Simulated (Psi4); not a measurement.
# BHOF2 (difluorohydroxyborane) at TPSS/def2-SVPD, part 2 of 2

Psi4 1.11. The steps go on from the part before.

### Step 3. The triplet: a single-point energy at UTPSS/def2-SVPD

Input file job.py:

```python
import psi4

psi4.set_memory(2200000000)
psi4.set_num_threads(1)
psi4.set_output_file('run.log', False)

geom = psi4.geometry("""
0 3
O      0.07300012     1.89114342     0.32939816
B      0.19985743    -0.64715561     0.25928932
F      1.38144649    -1.86493292     2.08002155
F     -0.83059132    -1.98785960    -1.59366273
H     -0.82371272     2.60880471    -1.07502740
units au
symmetry c1
""")

psi4.set_options({
    'basis': 'def2-SVPD',
    'reference': 'uks',
    'puream': True,
    'e_convergence': 1e-09,
    'd_convergence': 1e-08,
    'scf_type': 'pk',
    'dft_radial_points': 99,
    'dft_spherical_points': 590,
    'maxiter': 100,
})

e, wfn = psi4.energy("tpss", molecule=geom, return_wfn=True)
psi4.oeprop(wfn, "MULLIKEN_CHARGES", "WIBERG_LOWDIN_INDICES", "DIPOLE", title="TPSS")
print(f'total energy {e:.8f} hartree = {e * 27.211386:.5f} eV')
```

Started as:

```console
$ python job.py
```

run.log:

```text
h
    h
    h

    -----------------------------------------------------------------------

    Memory:     2.0 GiB
    Threads:    1
                ecpint, einsums, f̶o̶r̶t̶e̶, gauxc, gcp, g̶d̶m̶a̶, geometric, g̶p̶u̶_̶d̶f̶c̶c̶,
                i̶n̶t̶e̶g̶r̶a̶t̶o̶r̶x̶x̶, i̶p̶i̶, libefp, m̶d̶i̶, m̶p̶2̶d̶, m̶r̶c̶c̶, ooo,
                o̶p̶e̶n̶f̶e̶r̶m̶i̶o̶n̶p̶s̶i̶4̶, pcmsolver, p̶s̶i̶4̶f̶o̶c̶k̶c̶i̶, p̶s̶i̶x̶a̶s̶,
                p̶y̶e̶i̶n̶s̶u̶m̶s̶, r̶e̶s̶p̶, s̶i̶m̶i̶n̶t̶, s̶n̶s̶m̶p̶2̶,
                v̶2̶r̶d̶m̶_̶c̶a̶s̶s̶c̶f̶

   => Loading Basis Set <=

    Name: DEF2-SVPD
    Role: ORBITAL
    Keyword: BASIS

         ---------------------------------------------------------
                                   SCF
                              UKS Reference
                        1 Threads,   2098 MiB Core
         ---------------------------------------------------------

  ==> Geometry <==

    Molecular point group: c1
    Full point group: C1

    Geometry (in Bohr), charge = 0, multiplicity = 3:

       Center              X                  Y                   Z               Mass
    ------------   -----------------  -----------------  -----------------  -----------------
         O           -0.123990619937     2.609891620202     0.082766203289    15.994914619570
         B            0.002866690063     0.071592590202     0.012657363289    11.009305360000
         F            1.184455750063    -1.146184719798     1.833389593289    18.998403162730
         F           -1.027582059937    -1.269111399798    -1.840294686711    18.998403162730
         H           -1.020703459937     3.327552910202    -1.321659356711     1.007825032230

  Running in c1 symmetry.

  Rotational constants: A =      0.34436  B =      0.33633  C =      0.17015 [cm^-1]
  Rotational constants: A =  10323.59218  B =  10082.88986  C =   5100.91072 [MHz]
  Nuclear repulsion =  112.725598750141998

  Charge       = 0
  Multiplicity = 3
  Electrons    = 32
  Nalpha       = 17
  Nbeta        = 15

  ==> Algorithm <==

  SCF Algorithm Type is PK.
  DIIS enabled.
  MOM disabled.
  Fractional occupation disabled.
  Guess Type is SAD.
  Energy threshold   = 1.00e-09
  Density threshold  = 1.00e-08
  Integral threshold = 1.00e-12

  ==> Primary Basis <==

  Basis Set: DEF2-SVPD
    Blend: DEF2-SVPD
    Number of shells: 39
    Number of basis functions: 97
    Number of Cartesian functions: 105
    Spherical Harmonics?: true
    Max angular momentum: 2

  ==> DFT Potential <==

   => LibXC <=

    Version 7.1.2

   => Composite Functional: TPSS <=

    TPSS Meta-GGA XC Functional

    Deriv               =              1
    GGA                 =           TRUE
    Meta                =           TRUE

    Exchange Hybrid     =          FALSE
    MP2 Hybrid          =          FALSE

   => Exchange Functionals <=

    1.0000   XC_MGGA_X_TPSS

   => Correlation Functionals <=

    1.0000   XC_MGGA_C_TPSS

   => LibXC Density Thresholds  <==

    XC_MGGA_C_TPSS:  1.00E-15
    XC_MGGA_X_TPSS:  1.00E-15

   => Molecular Quadrature <=

    Radial Scheme          =       TREUTLER
    Pruning Scheme         =           NONE
    Nuclear Scheme         =       TREUTLER

    Blocking Scheme        =         OCTREE
    BS radius alpha        =              1
    Pruning alpha          =              1
    Radial Points          =             99
    Spherical Points       =            590
    Total Points           =         283254
    Total Blocks           =           2117
    Max Points             =            256
    Max Functions          =             96
    Weights Tolerance      =       1.00E-15

  ==> Integral Setup <==

  Using in-core PK algorithm.
   Calculation information:
      Number of atoms:                   5
      Number of AO shells:              39
      Number of primitives:             65
      Number of atomic orbitals:       105
      Number of basis functions:        97

      Integral cutoff                 1.00e-12
      Number of threads:                 1

  Performing in-core PK
  Using 22595762 doubles for integral storage.
  We computed 300982 shell quartets total.
  Whereas there are 304590 unique shell quartets.

  ==> DiskJK: Disk-Based J/K Matrices <==

    J tasked:                  Yes
    K tasked:                   No
    wK tasked:                  No
    Memory [MiB]:              675
    Schwarz Cutoff:          1E-12

  Cached 33.3% of DFT collocation blocks in 0.608 [GiB].

  Minimum eigenvalue in the overlap matrix is 5.1046867104E-04.
  Reciprocal condition number of the overlap matrix is 6.8116786363E-05.
    Using symmetric orthogonalization.

  ==> Pre-Iterations <==

  SCF Guess: Superposition of Atomic Densities via on-the-fly atomic UHF (no occupation information).

   -------------------------
    Irrep   Nso     Nmo
   -------------------------
     A         97      97
   -------------------------
    Total      97      97
   -------------------------

  ==> Iterations <==

                        Total Energy        Delta E     RMS |[F,P]|

   @UKS iter SAD:  -299.90443791926822   -2.99904e+02   0.00000e+00
   @UKS iter   1:  -299.72424568259237    1.80192e-01   8.14337e-03 ADIIS/DIIS
   @UKS iter   2:  -298.25261837470765    1.47163e+00   1.93382e-02 ADIIS/DIIS
   @UKS iter   3:  -299.95296501096050   -1.70035e+00   4.14472e-03 ADIIS/DIIS
   @UKS iter   4:  -299.93899790246741    1.39671e-02   3.90401e-03 ADIIS/DIIS
   @UKS iter   5:  -300.02248775319612   -8.34899e-02   1.24792e-03 ADIIS/DIIS
   @UKS iter   6:  -299.97536687253705    4.71209e-02   2.67600e-03 ADIIS/DIIS
   @UKS iter   7:  -300.02912973611564   -5.37629e-02   5.27420e-04 ADIIS/DIIS
   @UKS iter   8:  -300.03004994272806   -9.20207e-04   3.80294e-04 ADIIS/DIIS
   @UKS iter   9:  -300.03044607587333   -3.96133e-04   2.57177e-04 ADIIS/DIIS
   @UKS iter  10:  -300.03079631669675   -3.50241e-04   5.81553e-05 DIIS
   @UKS iter  11:  -300.03081218856175   -1.58719e-05   1.96650e-05 DIIS
   @UKS iter  12:  -300.03081438396538   -2.19540e-06   5.68804e-06 DIIS
   @UKS iter  13:  -300.03081449134629   -1.07381e-07   4.95489e-06 DIIS
   @UKS iter  14:  -300.03081457741149   -8.60652e-08   1.12501e-06 DIIS
   @UKS iter  15:  -300.03081458461315   -7.20166e-09   2.13029e-06 DIIS
   @UKS iter  16:  -300.03081459544615   -1.08330e-08   3.08743e-06 DIIS
   @UKS iter  17:  -300.03081457510996    2.03362e-08   2.36599e-07 DIIS
   @UKS iter  18:  -300.03081457502157    8.83915e-11   2.21865e-08 DIIS
   @UKS iter  19:  -300.03081457502026    1.30740e-12   3.63144e-08 DIIS
   @UKS iter  20:  -300.03081457502367   -3.41061e-12   2.38114e-09 DIIS
  Energy and wave function converged.

  ==> Post-Iterations <==

   Electrons on quadrature grid:
      Nalpha   =   16.9999997994 ; deviation = -2.006e-07
      Nbeta    =   15.0000001796 ; deviation = 1.796e-07
      Ntotal   =   31.9999999790 ; deviation = -2.099e-08

   @Spin Contamination Metric:   2.681878462E-03
   @S^2 Expected:                2.000000000E+00
   @S^2 Observed:                2.002681878E+00
   @S   Expected:                1.000000000E+00
   @S   Observed:                1.000000000E+00

    Orbital Energies [Eh]
    ---------------------

    Alpha Occupied:

       1A    -24.521325     2A    -24.521137     3A    -19.135588
       4A     -6.823652     5A     -1.227178     6A     -1.196081
       7A     -1.155176     8A     -0.688235     9A     -0.587870
      10A     -0.575393    11A     -0.571061    12A     -0.515900
      13A     -0.497861    14A     -0.468355    15A     -0.465482
      16A     -0.435014    17A     -0.086563

    Alpha Virtual:

      18A     -0.083728    19A     -0.021721    20A      0.035650
      21A      0.038255    22A      0.058728    23A      0.069511
      24A      0.095412    25A      0.111416    26A      0.116890
      27A      0.129636    28A      0.139967    29A      0.171797
      30A      0.200170    31A      0.204969    32A      0.206642
      33A      0.219639    34A      0.231282    35A      0.274726
      36A      0.280702    37A      0.286864    38A      0.310636
      39A      0.319248    40A      0.333496    41A      0.350426
      42A      0.376420    43A      0.403497    44A      0.438732
      45A      0.441144    46A      0.463116    47A      0.471397
      48A      0.518621    49A      0.533422    50A      0.565746
      51A      0.609425    52A      0.619485    53A      0.662374
      54A      0.669861    55A      0.720415    56A      0.723167
      57A      0.771402    58A      0.772228    59A      0.811916
      60A      0.891088    61A      0.901876    62A      0.990689
      63A      0.993796    64A      1.177673    65A      1.237194
      66A      1.299355    67A      1.360448    68A      1.416156
      69A      1.446218    70A      1.484281    71A      1.522913
      72A      1.530977    73A      1.563112    74A      1.678921
      75A      1.715335    76A      1.721121    77A      1.765742
      78A      1.848556    79A      1.920090    80A      2.015623
      81A      2.047319    82A      2.197818    83A      2.674830
      84A      2.782028    85A      2.866376    86A      3.128437
      87A      3.202545    88A      3.205121    89A      3.228821
      90A      3.243642    91A      3.273001    92A      3.341501
      93A      3.375157    94A      3.568517    95A      3.700420
      96A      3.794317    97A      3.874534

    Beta Occupied:

       1A    -24.518021     2A    -24.517482     3A    -19.108940
       4A     -6.823870     5A     -1.218703     6A     -1.188840
       7A     -1.100431     8A     -0.666789     9A     -0.582972
      10A     -0.562852    11A     -0.515888    12A     -0.499506
      13A     -0.461234    14A     -0.450460    15A     -0.430214

    Beta Virtual:

      16A     -0.411976    17A     -0.056873    18A     -0.055952
      19A      0.003476    20A      0.049193    21A      0.054686
      22A      0.071985    23A      0.087687    24A      0.106589
      25A      0.122972    26A      0.132835    27A      0.140204
      28A      0.156150    29A      0.184053    30A      0.210432
      31A      0.216453    32A      0.217138    33A      0.229511
      34A      0.250478    35A      0.287138    36A      0.289193
      37A      0.302494    38A      0.320649    39A      0.334417
      40A      0.347958    41A      0.356679    42A      0.385463
      43A      0.411279    44A      0.447157    45A      0.454593
      46A      0.478084    47A      0.480178    48A      0.534148
      49A      0.544822    50A      0.573712    51A      0.615476
      52A      0.626188    53A      0.668606    54A      0.677593
      55A      0.727499    56A      0.729104    57A      0.777883
      58A      0.782665    59A      0.818262    60A      0.903492
      61A      0.911134    62A      1.010003    63A      1.059802
      64A      1.187274    65A      1.257269    66A      1.323837
      67A      1.373662    68A      1.427474    69A      1.458824
      70A      1.492658    71A      1.530208    72A      1.541769
      73A      1.583561    74A      1.685781    75A      1.727998
      76A      1.740723    77A      1.787109    78A      1.864381
      79A      1.932107    80A      2.022612    81A      2.060300
      82A      2.231333    83A      2.752170    84A      2.860112
      85A      2.910958    86A      3.165651    87A      3.210144
      88A      3.212687    89A      3.235866    90A      3.261949
      91A      3.283399    92A      3.351071    93A      3.385757
      94A      3.586000    95A      3.730573    96A      3.803834
      97A      3.897499

    Final Occupation by Irrep:
              A
    DOCC [    15 ]
    SOCC [     2 ]
    NA   [    17 ]
    NB   [    15 ]

  @UKS Final Energy:  -300.03081457502367

   => Energetics <=

    Nuclear Repulsion Energy =            112.7255987501419980
    One-Electron Energy =                -636.2470410236835505
    Two-Electron Energy =                 257.3397398446638817
    DFT Exchange-Correlation Energy =     -33.8491121461460196
    Empirical Dispersion Energy =           0.0000000000000000
    VV10 Nonlocal Energy =                  0.0000000000000000
    Total Energy =                       -300.0308145750236690

  UHF NO Occupations:
  HONO-2 :   15  A 1.9993956
  HONO-1 :   16  A 1.0000000
  HONO-0 :   17  A 1.0000000
  LUNO+0 :   18  A 0.0006044
  LUNO+1 :   19  A 0.0005087
  LUNO+2 :   20  A 0.0001156
  LUNO+3 :   21  A 0.0000780

Computation Completed

Properties will be evaluated at   0.000000,   0.000000,   0.000000 [a0]

Properties computed using the SCF density matrix

 Multipole Moments:

 ------------------------------------------------------------------------------------
     Multipole            Electronic (a.u.)      Nuclear  (a.u.)        Total (a.u.)
 ------------------------------------------------------------------------------------

 L = 1.  Multiply by 2.5417464519 to convert [e a0] to [Debye]
 Dipole X            :          0.9273366           -0.5864318            0.3409049
 Dipole Y            :         -3.0487426            2.8269837           -0.2217588
 Dipole Z            :          1.1981534           -0.6583888            0.5397647
 Magnitude           :                                                    0.6758247

 ------------------------------------------------------------------------------------

	total time  =        112 seconds =       1.87 minutes

Properties will be evaluated at   0.000000,   0.000000,   0.000000 [a0]

Properties computed using the TPSS density matrix

 Multipole Moments:

 ------------------------------------------------------------------------------------
     Multipole            Electronic (a.u.)      Nuclear  (a.u.)        Total (a.u.)
 ------------------------------------------------------------------------------------

 L = 1.  Multiply by 2.5417464519 to convert [e a0] to [Debye]
 Dipole X            :          0.9273366           -0.5864318            0.3409049
 Dipole Y            :         -3.0487426            2.8269837           -0.2217588
 Dipole Z            :          1.1981534           -0.6583888            0.5397647
 Magnitude           :                                                    0.6758247

 ------------------------------------------------------------------------------------
  Mulliken Charges: (a.u.)
   Center  Symbol    Alpha    Beta     Spin     Total
       1     O     4.48628  3.50462  0.98166  0.00910
       2     B     3.06005  2.01796  1.04209 -0.07801
       3     F     4.60292  4.57511  0.02782 -0.17803
       4     F     4.40201  4.55396 -0.15196  0.04403
       5     H     0.44874  0.34835  0.10039  0.20291

   Total alpha = 17.00000, Total beta = 15.00000, Total charge = -0.00000

  Wiberg Bond Indices using Orthogonal Lowdin Orbitals:

  Total Bond Index:
  Irrep: 1 Size: 5 x 5

                 1                   2                   3                   4                   5

    1     0.00000000000000     1.49032081765117     0.38716951201048     0.38487442957765     1.24327847588609
    2     1.49032081765117     0.00000000000000     1.64456234635363     1.62553184991325     0.31116382312672
    3     0.38716951201048     1.64456234635363     0.00000000000000     0.35826561417953     0.03850097066608
    4     0.38487442957765     1.62553184991325     0.35826561417953     0.00000000000000     0.08179641200431
    5     1.24327847588609     0.31116382312672     0.03850097066608     0.08179641200431     0.00000000000000

  Alpha Contribution:
  Irrep: 1 Size: 5 x 5

                 1                   2                   3                   4                   5

    1     0.00000000000000     0.88321102566752     0.17602190188648     0.16940501700704     0.70892003847704
    2     0.88321102566752     0.00000000000000     0.83122061043236     0.82628199204889     0.24418129559773
    3     0.17602190188648     0.83122061043236     0.00000000000000     0.16119378162135     0.02490270611570
    4     0.16940501700704     0.82628199204889     0.16119378162135     0.00000000000000     0.05252783260764
    5     0.70892003847704     0.24418129559773     0.02490270611570     0.05252783260764     0.00000000000000

  Beta Contribution:
  Irrep: 1 Size: 5 x 5

                 1                   2                   3                   4                   5

    1     0.00000000000000     0.60710979198365     0.21114761012400     0.21546941257061     0.53435843740905
    2     0.60710979198365     0.00000000000000     0.81334173592128     0.79924985786436     0.06698252752899
    3     0.21114761012400     0.81334173592128     0.00000000000000     0.19707183255817     0.01359826455038
    4     0.21546941257061     0.79924985786436     0.19707183255817     0.00000000000000     0.02926857939667
    5     0.53435843740905     0.06698252752899     0.01359826455038     0.02926857939667     0.00000000000000

  Atomic Valences:

 #  #
 Irrep: 1
      1:    3.505643235125392
      2:    5.071578837044767
      3:    2.428498443209721
      4:    2.450468305674740
      5:    1.674739681683195
```

The script printed:

```text
total energy -300.03081458 hartree = -8164.25431 eV
```

It took 1.9 min on 1 thread of Intel Xeon Platinum 8259CL at 2.50GHz (Skylake/Cascade Lake), shared host; peak memory 1 GiB.

### Step 4. Results

What follows sums up all 2 parts.

At TPSS/def2-SVPD:

| quantity | value |
| --- | --- |
| singlet: total energy | -300.35188 Eh |
| singlet: dipole moment | 1.95 D |
| singlet: HOMO energy | -9.16 eV |
| singlet: LUMO energy | -0.71 eV |
| singlet: HOMO–LUMO gap | 8.45 eV |
| singlet: largest force on an atom | 0.801 eV/Å |
| triplet: total energy | -300.03081 Eh |
| triplet: dipole moment | 1.72 D |
| triplet: HOMO energy (highest over α and β) | -2.36 eV |
| triplet: ⟨S²⟩ | 2.003 |
| vertical energy of the triplet above the singlet | 8.737 eV |

In words: At this shape the triplet lies 8.74 eV (843 kJ/mol) above the singlet. The largest force (singlet) is 0.80 eV/Å: the shape isn't a stationary point for this species at this level.
